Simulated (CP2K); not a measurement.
**SiPH3O2 (SMILES OP1O[SiH2]1): PM3**

Aim: the vertical ionisation energy of SiPH3O2 at PM3, from 2 runs. 

The results are computed with CP2K 2026.2.

6 further runs of the same task are left out: 3 that didn't finish, 3 set aside as unsound or not needed.

## (1) The structure to begin with

SiPH3O2 has 7 atoms, charge 0, and is taken as a singlet. SMILES: `OP1O[SiH2]1`. The shape is that of a GFN2-xTB optimisation. This is one conformer, not always the lowest.

Bond lengths: O1–P2 1.637 Å, P2–O3 1.743 Å, P2–Si4 2.201 Å, O3–Si4 1.646 Å, O1–H5 0.961 Å, Si4–H6 1.451 Å, Si4–H7 1.449 Å. Some angles: O1–P2–O3 100.8°, O1–P2–Si4 99.1°, O3–P2–Si4 47.6°, P2–O3–Si4 81.0°, P2–Si4–O3 51.4°, P2–O1–H5 113.7°, P2–Si4–H6 118.7°, P2–Si4–H7 118.7°, O3–Si4–H6 113.2°, O3–Si4–H7 111.8°.

## (2) Energy and forces at PM3

mol.inp reads:

```
&FORCE_EVAL
    METHOD QS
    &DFT
        &QS
            METHOD PM3
            EPS_DEFAULT 1.0E-10
            &SE
                &COULOMB
                    CUTOFF [angstrom] 50
                    RC_RANGE [angstrom] 0
                &END COULOMB
                &EXCHANGE
                    CUTOFF [angstrom] 50
                    RC_RANGE [angstrom] 0
                &END EXCHANGE
            &END SE
        &END QS
        # cluster boundary conditions
        &POISSON
            PERIODIC NONE
            POISSON_SOLVER ANALYTIC
        &END POISSON
        &SCF
            SCF_GUESS ATOMIC
            EPS_SCF 1.0E-07
            MAX_SCF 50
            &OT
                MINIMIZER CG
                PRECONDITIONER FULL_ALL
            &END OT
            &OUTER_SCF
                EPS_SCF 1.0E-07
                MAX_SCF 8
            &END OUTER_SCF
        &END SCF
        # extra output
        &PRINT
            &MOMENTS
                PERIODIC F
                REFERENCE COM
                MAX_MOMENT 1
            &END MOMENTS
            &MO_CUBES
                NLUMO 1
                NHOMO -1
                WRITE_CUBE F
            &END MO_CUBES
            &HIRSHFELD OFF
            &END HIRSHFELD
        &END PRINT
    &END DFT
    &SUBSYS
        # vacuum box
        &CELL
            ABC 12.7 10.5 10.4
            PERIODIC NONE
        &END CELL
        &COORD
            O      4.717065     5.193815     4.191075
            P      6.174015     4.473505     3.996815
            O      6.532575     4.014095     5.639445
            Si     7.278965     5.480445     5.612845
            H      3.978735     4.579115     4.183285
            H      6.593885     6.485905     6.403185
            H      8.721265     5.350785     5.655175
        &END COORD
    &END SUBSYS
    &PRINT
        &FORCES ON
        &END FORCES
    &END PRINT
&END FORCE_EVAL

&GLOBAL
    PROJECT_NAME mol
    RUN_TYPE ENERGY_FORCE
    PRINT_LEVEL MEDIUM
&END GLOBAL
```

Command:

```bash
OMP_NUM_THREADS=1 cp2k.psmp -i mol.inp -o mol.out
```

Log:

```text
CP2K| version string:                                       CP2K version 2026.2
[...]
 GLOBAL| Method name                                                        CP2K
[...]
 GLOBAL| Run type                                                   ENERGY_FORCE
[...]
                             - Atoms:                                          7
[...]
                             - Spherical basis functions:                     19
[...]
 Number of electrons:                                                         24
[...]
     1 OT CG       0.15E+00    0.0     0.37110299       -26.4890346157 -2.65E+01
[...]
     3 OT CG       0.40E+00    0.0     0.00000005       -30.4455474533 -7.96E-13
  *** SCF run converged in     3 steps ***
  Core-core repulsion energy [eV]:                           1279.38246700967488
  Core Hamiltonian energy [eV]:                             -1339.83149211622822
  Two-electron integral energy [eV]:                        -1536.03290673823062
  Electronic energy [eV]:                                   -2107.84794548534364
  Total energy [eV]:                                         -828.46547847566853
  Atomic reference energy [eV]:                               823.57253808359042
  Heat of formation [kcal/mol]:                              -112.83389488995766
[...]
 SE_DIPOLE| Moment [Debye]         -0.51631898      -0.55482012       1.44322493
 SE_DIPOLE| Derivative [a.u.]       0.00000000       0.00000000       0.00000000
 *** WARNING in qs_scf_post_se.F:140 :: Printing of MO cube files not ***
 *** implemented for Semi-Empirical method.                           ***
 ENERGY| Total FORCE_EVAL ( QS ) energy [hartree]            -30.445547453334015
 FORCES| Atomic forces [hartree/bohr]
 FORCES|   Atom     x               y               z               |f|
 FORCES|      1 -5.22335981E-02  3.49871504E-03  1.81223292E-04   5.23509562E-02
 FORCES|      2  3.27830502E-02 -1.67646127E-02 -2.04171532E-02   4.21027406E-02
 FORCES|      3 -1.74895138E-02 -3.58951393E-02  7.87434171E-03   4.06982724E-02
 FORCES|      4  1.50075036E-02  2.22488303E-02  1.72849098E-03   2.68928112E-02
 FORCES|      5  1.02567385E-02  1.18340624E-02  2.47740721E-03   1.58550706E-02
 FORCES|      6  9.72874609E-04  9.91450682E-03  5.84069826E-03   1.15480599E-02
 FORCES|      7  1.07029450E-02  5.16363749E-03  2.31499176E-03   1.21068316E-02
 FORCES| Sum     4.02455846E-16 -6.38378239E-16  3.74700271E-16
 FORCES| Total atomic force                                       8.42554317E-16
[...]
```

Run time: 0.62 s. Hardware: 1 thread of Arm Neoverse V2, shared host.

## (3) The doublet cation at the same level

gas.inp reads:

```
&GLOBAL
    PROJECT gas
    RUN_TYPE ENERGY_FORCE
    PRINT_LEVEL MEDIUM
&END GLOBAL

&FORCE_EVAL
    METHOD Quickstep
    &DFT
        CHARGE 1
        MULTIPLICITY 2
        UNRESTRICTED_KOHN_SHAM T
        &QS
            METHOD PM3
            EPS_DEFAULT 1.0E-10
            &SE
                &COULOMB
                    CUTOFF [angstrom] 50
                    RC_RANGE [angstrom] 0
                &END COULOMB
                &EXCHANGE
                    CUTOFF [angstrom] 50
                    RC_RANGE [angstrom] 0
                &END EXCHANGE
            &END SE
        &END QS
        &POISSON
            PERIODIC NONE
            POISSON_SOLVER ANALYTIC
        &END POISSON
        &SCF
            SCF_GUESS ATOMIC
            EPS_SCF 1.0E-07
            MAX_SCF 40
            &OT ON
                MINIMIZER DIIS
                PRECONDITIONER FULL_ALL
            &END OT
            &OUTER_SCF
                EPS_SCF 1.0E-07
                MAX_SCF 5
            &END OUTER_SCF
        &END SCF
        &PRINT
            &MOMENTS
                PERIODIC F
                REFERENCE COM
                MAX_MOMENT 1
            &END MOMENTS
            &MO_CUBES
                NLUMO 1
                NHOMO -1
                WRITE_CUBE F
            &END MO_CUBES
            &HIRSHFELD OFF
            &END HIRSHFELD
        &END PRINT
    &END DFT
    &SUBSYS
        &CELL
            ABC [angstrom] 12.7 10.5 10.4
            PERIODIC NONE
        &END CELL
        &COORD
            O      4.717065     5.193815     4.191075
            P      6.174015     4.473505     3.996815
            O      6.532575     4.014095     5.639445
            Si     7.278965     5.480445     5.612845
            H      3.978735     4.579115     4.183285
            H      6.593885     6.485905     6.403185
            H      8.721265     5.350785     5.655175
        &END COORD
    &END SUBSYS
    &PRINT
        &FORCES ON
        &END FORCES
    &END PRINT
&END FORCE_EVAL
```

Command:

```bash
OMP_NUM_THREADS=1 cp2k.psmp gas.inp > gas.out
```

Log:

```text
CP2K| version string:                                       CP2K version 2026.2
[...]
 GLOBAL| Method name                                                        CP2K
[...]
 GLOBAL| Run type                                                   ENERGY_FORCE
[...]
                             - Atoms:                                          7
[...]
                             - Spherical basis functions:                     19
[...]
 Number of electrons:                                                         12
[...]
     1 OT DIIS     0.15E+00    0.0     0.19273883       -26.0924460894 -2.61E+01
[...]
    12 OT DIIS     0.15E+00    0.0     0.00000007       -30.1591249260 -3.87E-12
  *** SCF run converged in    12 steps ***
  Core-core repulsion energy [eV]:                           1279.38246700967488
  Core Hamiltonian energy [eV]:                             -1316.87891059556205
  Two-electron integral energy [eV]:                        -1566.35016310808419
  Electronic energy [eV]:                                   -2100.05399214960426
  Total energy [eV]:                                         -820.67152513992937
  Atomic reference energy [eV]:                               823.57253808359042
  Heat of formation [kcal/mol]:                                66.89895304864592
[...]
 SE_DIPOLE| Moment [Debye]         -1.48001484      -0.64840969       2.61013313
 SE_DIPOLE| Derivative [a.u.]       0.00000000       0.00000000       0.00000000
 *** WARNING in qs_scf_post_se.F:140 :: Printing of MO cube files not ***
 *** implemented for Semi-Empirical method.                           ***
 ENERGY| Total FORCE_EVAL ( QS ) energy [hartree]            -30.159124926026692
 FORCES| Atomic forces [hartree/bohr]
 FORCES|   Atom     x               y               z               |f|
 FORCES|      1 -1.79418616E-02 -2.30889944E-02 -5.53161920E-03   2.97592149E-02
 FORCES|      2  2.40851700E-03 -1.66032958E-02 -6.77476747E-03   1.80933098E-02
 FORCES|      3 -2.13673363E-02 -1.06590447E-02 -2.66735405E-02   3.58002242E-02
 FORCES|      4  2.79340268E-02  1.63180858E-02  3.99269733E-02   5.13882572E-02
 FORCES|      5  9.67727547E-04  1.70399158E-02  4.57090091E-03   1.76688529E-02
 FORCES|      6 -5.72400722E-04  1.04526782E-02 -4.94974825E-04   1.04800345E-02
 FORCES|      7  8.57132726E-03  6.54065503E-03 -5.02297227E-03   1.18944554E-02
 FORCES| Sum     3.33066907E-16 -3.88578059E-16 -5.96744876E-16
 FORCES| Total atomic force                                       7.86149425E-16
[...]
```

Wall time 0.78 s (1 thread of Arm Neoverse V2, shared host).

## (4) Summary of results

Level: PM3.

```
                                                  quantity            value
                             singlet SiPH3O2: total energy     -30.44555 Eh
                            singlet SiPH3O2: dipole moment           1.63 D
singlet SiPH3O2: heat of formation at this unrelaxed shape  -112.8 kcal/mol
                 singlet SiPH3O2: largest force on an atom       2.692 eV/Å
                              doublet cation: total energy     -30.15912 Eh
 doublet cation: heat of formation at this unrelaxed shape    66.9 kcal/mol
                  doublet cation: largest force on an atom       2.642 eV/Å
        vertical ionisation energy (to the doublet cation)         7.794 eV
```

In words: Removing an electron at fixed nuclei costs 7.79 eV (752 kJ/mol). The largest force (singlet SiPH3O2) is 2.69 eV/Å: the shape isn't a stationary point for this species at this level.
